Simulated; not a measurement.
# SmNbS3: what a guessed cell relaxes into, part 2 of 2

Aim: relax a trial structure of SmNbS3 and see where it ends.

DFT PBE, scalar-relativistic, plane waves, PAW; 4f electrons in the core of a trivalent norm-conserving potential.

### 4 Final relaxation

The end of the coarse run is made exact in the group found at a tolerance of 0.06 Å and reduced to its primitive cell.

Contents of input.yaml:

```yaml
crystal:
  lattice:
    - [4.17327326, 0.0, 0.0]
    - [0.0, 4.17327326, 0.0]
    - [0.0, 0.0, 7.7222724668]
  atoms:
    - { symbol: Sm, position: [0.5, 0.5, 0.5] }
    - { symbol: Nb, position: [0.0, 0.0, 0.5] }
    - { symbol: S, position: [0.0, 0.0, 0.7915562101], spin: 0.58 }
    - { symbol: S, position: [0.0, 0.0, 0.2084437899], spin: 0.58 }
    - { symbol: S, position: [0.5, 0.5, 0.0], spin: 0.58 }
basis:
  ecutwfc: 690
kpoints:
  mp_grid: { grid: [10, 10, 6] }
hamiltonian:
  xc: pbe
  pseudopotentials:
    kind: paw
    paw: { Sm: "pseudopotentials/pbe/nc/lanthanide_3plus/Sm.nc.paw" }
scf:
  occupations: { method: gaussian, width: 0.1 }
output:
  forces: true
  stress: true
  eigenvalues: true
  populations: true
  write_density: true
  write_potential: true
  elf: true
  volumetric_format: npy
magnetization:
  spin_polarized: true
relax:
  adjacent_minimum: "off"
  f_tol: 0.01
  max_steps: 80
  cell: { stress_tol: 0.05 }
```

On the command line:

```
> dft run input.yaml --threads 1 --pin off --max-ram 2560MiB --backend cpu --events-out ev --progress --plain --runs-dir out
```

The log of the run:

```text
Warning: RAYON_NUM_THREADS=1 ignored (pool sized by the plan → 1); use --threads N
Sm: read from a norm-conserving record beside PAW files; such a site has no one-centre terms, and under a hybrid no exact exchange with its core (scaled_semilocal), whatever hamiltonian.pseudopotentials.frozen_core_exchange says
Engine: dft, x86_64-unknown-linux-gnu
Pseudopotentials: kind: paw
Pseudopotential: Sm, nc, valence charge 11, recommended cutoff 680.284656 eV (normal), <dir>
Pseudopotential: Nb, paw, valence charge 13, recommended cutoff 420 eV (normal), Nb.paw
Pseudopotential: S, paw, valence charge 6, recommended cutoff 420 eV (normal), S.paw
Functional definition: PBE
  parameter kappa = 0.804
  parameter beta = 0.06672455060314922
  exchange = pbe_x(kappa = kappa, mu = beta*pi^2/3)
  correlation = pbe_c(beta = beta)
Crystal: 5 atoms, lattice volume = 134.493 Å³
Basis set: ecut = 690 eV, 5529 PW (Γ), exchange–correlation on 72×72×144 points (8 copies of the dense FFT grid, shifted against one another)
Bands: 27, of which v1, the nominal top of the filled ones, is band 21 counted from 1 (20 counted from 0)
Symmetry: 16 space group operations
Space group: P4/mmm (ITA 123), of the structure as read, at distance tolerance 5.1e-5 Å
Magnetic group: BNS 123.339 (UNI 999), of the structure as read, at distance tolerance 5.1e-5 Å
k-points: 84 of 600
Non-local potential: Sm, projectors of the file, l = 0: 2, l = 1: 2, l = 2: 2, l = 3: 1
Non-local potential: Nb, projectors of the file, l = 0: 3, l = 1: 2, l = 2: 2, l = 3: 1
Non-local potential: S, projectors of the file, l = 0: 2, l = 1: 2, l = 2: 2
PAW form: soft (Blöchl's): semilocal exchange-correlation on the pseudo side does not see the compensation charge
PAW one-centre angular grid: Nb, 590 points (default); XC on 64 Gauss nodes
PAW one-centre angular grid: S, 110 points (default); XC on 64 Gauss nodes
Initial density: superposition of atomic densities (chi_scale 0.1, normalization cell, long waves kept (reshape's long-wave potential 0.46 eV rms))
Starting moments: Σ|m| = 1.74 μB on 3 of 5 sites
Initial wavefunctions: pseudopotential atomic-orbital guess
Functional: x = pbe(κ = 0.804, μ = 0.2195149727645171), c = pbe(β = 0.06672455060314922)
SCF iter   1: F=—  HF=-8349.347476 eV  |F-HF|=—  |Δ(HF+E_count)|=         —  Δρ=6.74e-2 (↑6.74e-2 ↓5.91e-2)  dr2=1.66e2  dr2_m=5.80e-2  M=0.736 μB ∫|m|=0.805 μB  β_m=0.30  ethr=3.10e-3  ⟨swp⟩=6.1  Hψ=20657  notcnv=0
Mixer restart at iter 1: flushing history
preconditioner: auto → Kerker (q_TF=auto, 2.247 Å⁻¹)  [metal: Δε(μ)=0.002 eV  Ē_g=5.280 eV  σ=0.100 eV  W_gap=0.01  n_scr=28 (ndim 8)  ℏωp=16.3 eV  f_vac=0.000  D(μ)=3.70/eV (n_scr^D=28)]
spin=Collinear: Kerker preconditioning applied to the charge; magnetization (m = ρ↑ − ρ↓) channel mixes plain (no charge-response kernel on spin).
SCF iter   2: F=—  HF=-8351.677643 eV  |F-HF|=—  |Δ(HF+E_count)|=    2.33e0  Δρ=3.44e-2 (↑3.44e-2 ↓3.37e-2)  dr2=5.44e1  dr2_m=2.57e-2  M=1.061 μB ∫|m|=1.086 μB  β_m=0.45  ethr=3.10e-3  ⟨swp⟩=3.1  Hψ=9609  notcnv=0  defer=131
SCF iter   3: F=—  HF=-8345.877644 eV  |F-HF|=—  |Δ(HF+E_count)|=    5.80e0  Δρ=1.40e-2 (↑1.33e-2 ↓1.40e-2)  dr2=7.63e0  dr2_m=3.63e-2  M=1.217 μB ∫|m|=1.229 μB  β_m=0.53  ethr=3.10e-3  ⟨swp⟩=5.1  Hψ=11602  notcnv=0  defer=71
SCF iter   4: F=—  HF=-8345.775739 eV  |F-HF|=—  |Δ(HF+E_count)|=   1.02e-1  Δρ=1.14e-2 (↑1.14e-2 ↓8.87e-3)  dr2=7.86e-1  dr2_m=1.22e-2  M=1.266 μB ∫|m|=1.342 μB  β_m=0.77  ethr=3.10e-3  ⟨swp⟩=3.3  Hψ=9363  notcnv=0  defer=94
SCF iter   5: F=—  HF=-8346.543280 eV  |F-HF|=—  |Δ(HF+E_count)|=   7.68e-1  Δρ=4.36e-3 (↑4.36e-3 ↓2.91e-3)  dr2=5.90e-2  dr2_m=9.92e-3  M=1.452 μB ∫|m|=1.583 μB  β_m=0.88  ethr=1.87e-3  ⟨swp⟩=3.1  Hψ=9461  notcnv=0  defer=106
SCF iter   6: F=—  HF=-8346.598880 eV  |F-HF|=—  |Δ(HF+E_count)|=         —  Δρ=3.61e-3 (↑2.03e-3 ↓3.61e-3)  dr2=7.05e-2  dr2_m=8.43e-3  M=1.699 μB ∫|m|=1.895 μB  β_m=0.88  ethr=1.40e-4  ⟨swp⟩=2.5  Hψ=8502  notcnv=0  defer=108
Mixer restart at iter 6: flushing history
SCF iter   7: F=—  HF=-8346.596147 eV  |F-HF|=—  |Δ(HF+E_count)|=   2.73e-3  Δρ=1.13e-3 (↑8.75e-4 ↓1.13e-3)  dr2=2.37e-2  dr2_m=4.87e-4  M=1.694 μB ∫|m|=1.915 μB  β_m=0.94  ethr=1.40e-4  ⟨swp⟩=1.8  Hψ=5755  notcnv=0  defer=108
SCF iter   8: F=—  HF=-8346.594007 eV  |F-HF|=—  |Δ(HF+E_count)|=   2.14e-3  Δρ=5.57e-4 (↑4.69e-4 ↓5.57e-4)  dr2=3.12e-3  dr2_m=2.84e-5  M=1.678 μB ∫|m|=1.911 μB  β_m=0.93  ethr=5.65e-5  ⟨swp⟩=2.1  Hψ=6818  notcnv=0  defer=109
SCF iter   9: F=—  HF=-8346.595018 eV  |F-HF|=—  |Δ(HF+E_count)|=   1.01e-3  Δρ=5.16e-4 (↑2.78e-4 ↓5.16e-4)  dr2=1.88e-3  dr2_m=5.66e-5  M=1.670 μB ∫|m|=1.902 μB  β_m=0.97  ethr=7.44e-6  ⟨swp⟩=2.1  Hψ=6964  notcnv=0  defer=110
SCF iter  10: F=—  HF=-8346.595168 eV  |F-HF|=—  |Δ(HF+E_count)|=   1.50e-4  Δρ=1.97e-4 (↑1.38e-4 ↓1.97e-4)  dr2=5.61e-4  dr2_m=5.53e-6  M=1.675 μB ∫|m|=1.906 μB  β_m=0.98  ethr=4.49e-6  ⟨swp⟩=2.0  Hψ=6538  notcnv=0  defer=111
SCF iter  11: F=—  HF=-8346.595254 eV  |F-HF|=—  |Δ(HF+E_count)|=   8.53e-5  Δρ=8.81e-5 (↑5.60e-5 ↓8.81e-5)  dr2=1.09e-4  dr2_m=2.37e-6  M=1.673 μB ∫|m|=1.906 μB  β_m=0.99  ethr=1.34e-6  ⟨swp⟩=2.0  Hψ=5911  notcnv=0  defer=112
SCF iter  12: F=—  HF=-8346.595269 eV  |F-HF|=—  |Δ(HF+E_count)|=   1.55e-5  Δρ=3.52e-5 (↑1.28e-5 ↓3.52e-5)  dr2=7.09e-6  dr2_m=3.52e-7  M=1.673 μB ∫|m|=1.905 μB  β_m=1.00  ethr=2.59e-7  ⟨swp⟩=2.1  Hψ=5789  notcnv=0  defer=111
SCF iter  13: F=—  HF=-8346.595275 eV  |F-HF|=—  |Δ(HF+E_count)|=   5.60e-6  Δρ=1.25e-5 (↑9.11e-6 ↓1.25e-5)  dr2=3.49e-6  dr2_m=1.53e-8  M=1.673 μB ∫|m|=1.905 μB  β_m=1.00  ethr=1.69e-8  ⟨swp⟩=2.0  Hψ=6759  notcnv=0  defer=112
SCF iter  14: F=—  HF=-8346.595275 eV  |F-HF|=—  |Δ(HF+E_count)|=   3.99e-8  Δρ=4.58e-6 (↑1.94e-6 ↓4.58e-6)  dr2=9.03e-8  dr2_m=6.29e-9  M=1.672 μB ∫|m|=1.905 μB  β_m=1.00  ethr=8.31e-9  ⟨swp⟩=1.9  Hψ=5350  notcnv=0  defer=111
SCF iter  15: F=—  HF=-8346.595275 eV  |F-HF|=—  |Δ(HF+E_count)|=   5.44e-8  Δρ=1.48e-6 (↑8.43e-7 ↓1.48e-6)  dr2=3.98e-8  dr2_m=2.47e-10  M=1.672 μB ∫|m|=1.905 μB  β_m=1.00  ethr=2.15e-10  ⟨swp⟩=2.2  Hψ=6980  notcnv=0  defer=111
SCF iter  16: F=-8346.595275 eV  HF=-8346.595275 eV  |F-HF|=2.89e-9  |Δ(HF+E_count)|=  3.97e-10  Δρ=6.32e-7 (↑1.75e-7 ↓6.32e-7)  dr2=3.54e-9  dr2_m=9.33e-11  M=1.672 μB ∫|m|=1.905 μB  ethr=9.48e-11  ⟨swp⟩=10.6  Hψ=33271  notcnv=0
SCF 1 converged in 16 iterations: F = -8346.595275 eV  dr2 = 3.54e-9
relax step   1: F+E_penalty+E_count = -8346.59527492 eV  Δ(F+E_penalty+E_count) = +0.000e0 eV  max|allowed force component| = 6.935e-2 eV/Å  Δτ_max = 0.0000 Å  P = +0.301 GPa  Ω = 134.493 Å³  (16 SCF iters, dr2 threshold 1.00e-7 eV, accepted)
[... 19 lines left out ...]
relax step   2: F+E_penalty+E_count = -8346.59948123 eV  Δ(F+E_penalty+E_count) = -4.206e-3 eV  max|allowed force component| = 2.614e-2 eV/Å  Δτ_max = 0.0006 Å  P = +0.072 GPa  Ω = 135.974 Å³  energy of the carried Pulay correction = -1.296e-5 eV  (9 SCF iters, dr2 threshold 5.00e-7 eV, accepted)
[... 14 lines left out ...]
relax step   3: F+E_penalty+E_count = -8346.59976757 eV  Δ(F+E_penalty+E_count) = -2.863e-4 eV  max|allowed force component| = 1.222e-2 eV/Å  Δτ_max = 0.0024 Å  P = +0.029 GPa  Ω = 136.533 Å³  energy of the carried Pulay correction = -1.781e-5 eV  (8 SCF iters, dr2 threshold 5.23e-8 eV, accepted)
[... 12 lines left out ...]
relax step   4: F+E_penalty+E_count = -8346.59977380 eV  Δ(F+E_penalty+E_count) = -6.223e-6 eV  max|allowed force component| = 4.633e-3 eV/Å  Δτ_max = 0.0007 Å  P = -0.009 GPa  Ω = 136.594 Å³  energy of the carried Pulay correction = -1.833e-5 eV  (7 SCF iters, dr2 threshold 9.35e-9 eV, accepted)
[... 12 lines left out ...]
relax step   5: F+E_penalty+E_count = -8346.59979539 eV  Δ(F+E_penalty+E_count) = -2.160e-5 eV  max|allowed force component| = 4.632e-3 eV/Å  Δτ_max = 0.0000 Å  P = -0.009 GPa  Ω = 136.594 Å³  stress off target by 1.63e-2 GPa  SCF on the basis re-selected at this cell (its energy is not comparable with the rows above)  (5 SCF iters)
basis re-selected at this cell: Δ(F+E_penalty+E_count) = -2.160e-5 eV, ΔP = +0.001 GPa vs the last step (what re-selecting the basis moved, of the pressure what is left beyond the Pulay correction that the steps carried, after the strain that the cell walked since its last selection, with what the two solves' SCF thresholds leave and, on support functions, any second-order correction that the steps lacked; it is no measure of the basis error at this ecutwfc). The dense FFT grid was sized anew with the basis: this SCF ran on 40×40×72 points, the steps before it on 36×36×72, so part of this shift can come from that change (see relax.cell in the input reference). This SCF's stress stands 1.63e-2 GPa from its target on what of the cell is left free (relax.cell.stress_tol is 5.00e-2 GPa) and its largest allowed force component is 4.63e-3 eV/Å (relax.f_tol is 1.00e-2 eV/Å): within both
SCF converged after 5 iterations
Magnetization: 1.6749 μB (21.8375 up, 20.1625 down)
Absolute magnetization: 1.9272 μB (∫|ρ↑−ρ↓|, with the PAW one-centre terms)
Spin contamination: 0.1351 ħ² per cell (⟨S²⟩ above its minimum at these occupations)
Per-site moments (μB) at R_I (Å): [(-0.02722569206578054, 1.2277640843383424), (-0.028733095571497082, 0.9267530747140889), (0.10857920247674265, 0.9267530747140889), (0.10857920247674259, 0.926753074714089), (1.3223739234213865, 1.3954859233650818)]
Free energy (F): -8346.599795 eV
Harris-Foulkes:  -8346.599795 eV  (|F-HF|=1.64e-11)
Internal energy: -8346.585972 eV  (E = F + TS)
E sigma→0 (E₀):  -8346.592883 eV
Entropy (-TS):   -0.013824 eV (-2.765 meV/atom)
Fermi energy:    6.129580 eV
--- Per-component energies (eV) ---
  E_band       = -344.028630
  E_kinetic    = 966.226401
  E_local      = -2615.351755  (includes V_loc(G=0)·N_el)
  E_nonlocal   = 240.309903
  E_hartree    = 920.961062
  E_xc         = -732.803621
  E_vxc        = -654.291188  (∫ρ·V_xc dr)
  E_paw        = -4874.329324  (= ΣΔE_a)
  E_vpaw       = -122.844152  (= ΣTr[D̂ρ^β])
  E_aug_tail   = 0.000003  (compensation charges beyond the density's cutoff)
  E_ewald      = -2251.598642
  E_smearing   = -0.013824  (= −TS)
  E_closure    = 0.000000  (closes the sum)
  Σ components = -8346.599795   (vs F -8346.599795, Δ=0.00e0)
--- Forces (eV/Å), atoms counted from 1 ---
  atom   1  Sm    -0.00000000     0.00000000     0.00000000
  atom   2  Nb     0.00000000    -0.00000000     0.00000000
  atom   3  S      0.00000000     0.00000000    -0.00463192
  atom   4  S      0.00000000     0.00000000     0.00463192
  atom   5  S      0.00000000    -0.00000000     0.00000000
  max |Σ_I F_I| component: 8.67e-19 eV/Å
--- Stress (GPa, compression-positive) ---
       -0.005067       0.000000       0.000000
        0.000000      -0.005067       0.000000
        0.000000       0.000000      -0.016267
  P = ⅓ Tr σ = -0.0088 GPa (-0.088 kbar)
--- Band table (eV; the first three rows and the last of 168) ---
  k-point 0 ↑: bands = ["-48.2353", "-34.9497", "-24.4885", "-24.4087", "-24.4087", "-14.3990", "-14.2303", "-14.2303", "-6.5274", "-5.1753", "-5.0555", "2.3130", "3.4809", "3.8490", "3.8490", "3.8716", "3.8716", "3.8894", "4.6349", "4.7870", "5.9061", "5.9605", "5.9605", "8.4721", "8.4721", "8.5974", "10.3901"]
[... 3 lines left out ...]
--- Relaxed structure (4 steps of the walk, 4 accepted, 1 SCFs on fresh bases) ---
  F+E_penalty+E_count = -8346.59979539 eV   max|allowed force component| = 4.632e-3 eV/Å   (the final SCF, on the basis selected at the relaxed cell)
  cell:  # Å, volume = 136.5940 Å³
    - [4.209262107796045, -3.333573133101256e-34, 0.0]
    - [-3.333573133101256e-34, 4.209262107796045, 0.0]
    - [0.0, 0.0, 7.709382689433117]
  atoms:
    - { symbol: Sm, position: [0.49999999999999994, 0.49999999999999994, 0.49999999999999994] }
    - { symbol: Nb, position: [-8.382559612324854e-37, 4.326482380554763e-37, 0.49999999999999994] }
    - { symbol: S, position: [-4.319722251835145e-36, -2.8843215870365083e-37, 0.7914207545564461] }
    - { symbol: S, position: [-4.319722251835145e-36, -2.8843215870365083e-37, 0.20857924544355372] }
    - { symbol: S, position: [0.49999999999999994, 0.49999999999999994, -1.1231949425734598e-20] }
--- Löwdin populations: 5 sites ---
  site symbol       q [e]    m [muB]
     0     Sm     10.5281    -0.0603
     1     Nb     12.8724    -0.0653
     2      S      6.1414     0.1572
     3      S      6.1414     0.1572
     4      S      6.1437     1.4771
  spilling = 0.004122 (of n_electrons = 42.000000)
```

It took 8.1 min on 1 thread of Intel Xeon at 2.70GHz, shared host; peak memory 1.2 GiB.

The steps of the relaxation:

| step | energy from step 1 (eV/cell) | largest force component (eV/Å) | pressure (GPa) | volume (Å³) |
| --- | --- | --- | --- | --- |
| 1 | 0.0000 | 0.0694 | 0.30 | 134.49 |
| 2 | -0.0042 | 0.0261 | 0.07 | 135.97 |
| 3 | -0.0045 | 0.0122 | 0.03 | 136.53 |
| 4 | -0.0045 | 0.0046 | -0.01 | 136.59 |
| 5 | -0.0045 | 0.0046 | -0.01 | 136.59 |

Step 1 is the start. Step 5 repeats the geometry before it on a plane-wave basis chosen anew for that cell, so its energy need not be comparable with the rows above.

|  | before | after | change |
| --- | --- | --- | --- |
| a (Å) | 4.173 | 4.209 | +0.9 % |
| b (Å) | 4.173 | 4.209 | +0.9 % |
| c (Å) | 7.722 | 7.709 | -0.2 % |
| volume (Å³/atom) | 26.90 | 27.32 | +1.6 % |
| shortest distance (Å) | 2.251 | 2.247 | -0.2 % |
| space group (0.01 Å) | P4/mmm | P4/mmm | same |

Forces and stress were held to the start's 16 operations: a distortion of lower symmetry was not tested.

By site:

| atom | moment in the atom's sphere (μB) | Löwdin electrons |
| --- | --- | --- |
| Sm1 | -0.03 | 10.53 |
| Nb2 | -0.03 | 12.87 |
| S3 | 0.11 | 6.14 |
| S4 | 0.11 | 6.14 |
| S5 | 1.32 | 6.14 |

The Löwdin counts miss 0.17 of the 42 electrons, which the atomic orbitals do not span, so they are no charges.

Density in a lattice plane of the grid's cell (edges 4.21 and 7.71 Å, at 0.000 of the third edge), which holds Nb and S.

Ten even steps from ' ' (0.02 e/Å³) to '@' (5.01 e/Å³):
```
                            
....                      ..
::::..                  ..::
  ..::..              ..::..
..::::..              ..::::
::::..                  ..::
....                      ..
==--..                  ..--
@@%%==..              ..==%%
@@@@**::              ::**@@
@@%%==..              ..==%%
==--..                  ..--
....                      ..
::::..                  ..::
..::::..              ..::::
  ..::..              ..::..
::::..                  ..::
....                      ..
                            
                            
```
Columns run along the first of these edges and rows up along the second, over one cell in 14 and 20 even steps from the bottom left corner. Atoms in the plane (fractional): Nb at (1.00, 0.50), S at (1.00, 0.79), S at (1.00, 0.21).

ELF in the same plane.

Ten even steps from '0' (0.01) to '9' (0.93):
```
66420000000246
99973000003799
78986200026898
02887300037882
25887300037885
88886310136888
44443321233444
65211233321125
67731345431377
15852355532585
67731345431377
65211233321125
44443321233444
88886310136888
25887300037885
02887300037882
78986200026898
99973000003799
66420000000246
00000000000000
```
Columns run along the first of these edges and rows up along the second, over one cell in 14 and 20 even steps from the bottom left corner. Atoms in the plane (fractional): Nb at (1.00, 0.50), S at (1.00, 0.79), S at (1.00, 0.21).

Both are smooth fields of the valence electrons: close to the nuclei they are not physical.

Spin density (up less down) in a lattice plane of the grid's cell (edges 4.21 and 7.71 Å, at 0.000 of the third edge), which holds Nb and S.

Values in e/Å³, 12 rows by 6 columns:
```
 0.03  0.01  0.00  0.00  0.00  0.01
 0.04  0.02  0.00  0.00  0.00  0.02
 0.01  0.03  0.00  0.00  0.00  0.03
 0.01  0.01  0.00  0.00  0.00  0.01
 0.00  0.00  0.00  0.00  0.00  0.00
-0.01 -0.01 -0.01  0.00 -0.01 -0.01
 0.00  0.00  0.00  0.00  0.00  0.00
 0.01  0.01  0.00  0.00  0.00  0.01
 0.01  0.03  0.00  0.00  0.00  0.03
 0.04  0.02  0.00  0.00  0.00  0.02
 0.03  0.01  0.00  0.00  0.00  0.01
 0.00  0.00  0.00  0.00  0.00  0.00
```
Columns run along the first of these edges and rows up along the second, over one cell in 6 and 12 even steps from the bottom left corner. Atoms in the plane (fractional): Nb at (1.00, 0.50), S at (1.00, 0.79), S at (1.00, 0.21).

Outside the cores ELF peaks at 0.93 in the shell around S, 0.8 Å from S; 0.92 beside S, off the lines to its neighbours, 1.0 Å from S; 0.55 between the atoms, 2.1 Å from Sm.

### 5 What came out

This closing draws on all 2 parts. Changes of volume or cell count from the first structure of part 1.

| quantity | value |
| --- | --- |
| symmetry at the end (tolerance 0.05 Å) | space group P4/mmm (No. 123) |
| conventional cell | a = 4.209 Å, b = 4.209 Å, c = 7.709 Å, α = 90.00°, β = 90.00°, γ = 90.00° |
| volume | 27.32 Å³/atom |
| energy over the elements | +0.42 eV/atom |
| gap on the mesh | none (metal) |
| total moment | 1.67 μB/cell |

What this shows: The space group P4/mmm (No. 123) is kept, and the volume per atom grows by 24.5 % from the first guess. The formation energy is positive, so the separate elements lie lower. No finished test with a distortion of lower symmetry is shown, so the end may be a saddle point. The runs treat Sm without spin-orbit coupling. The lanthanide's 4f electrons sit in the core of its potential, so it is trivalent by construction and shows no f bands or moments. Other magnetic orders were not searched.

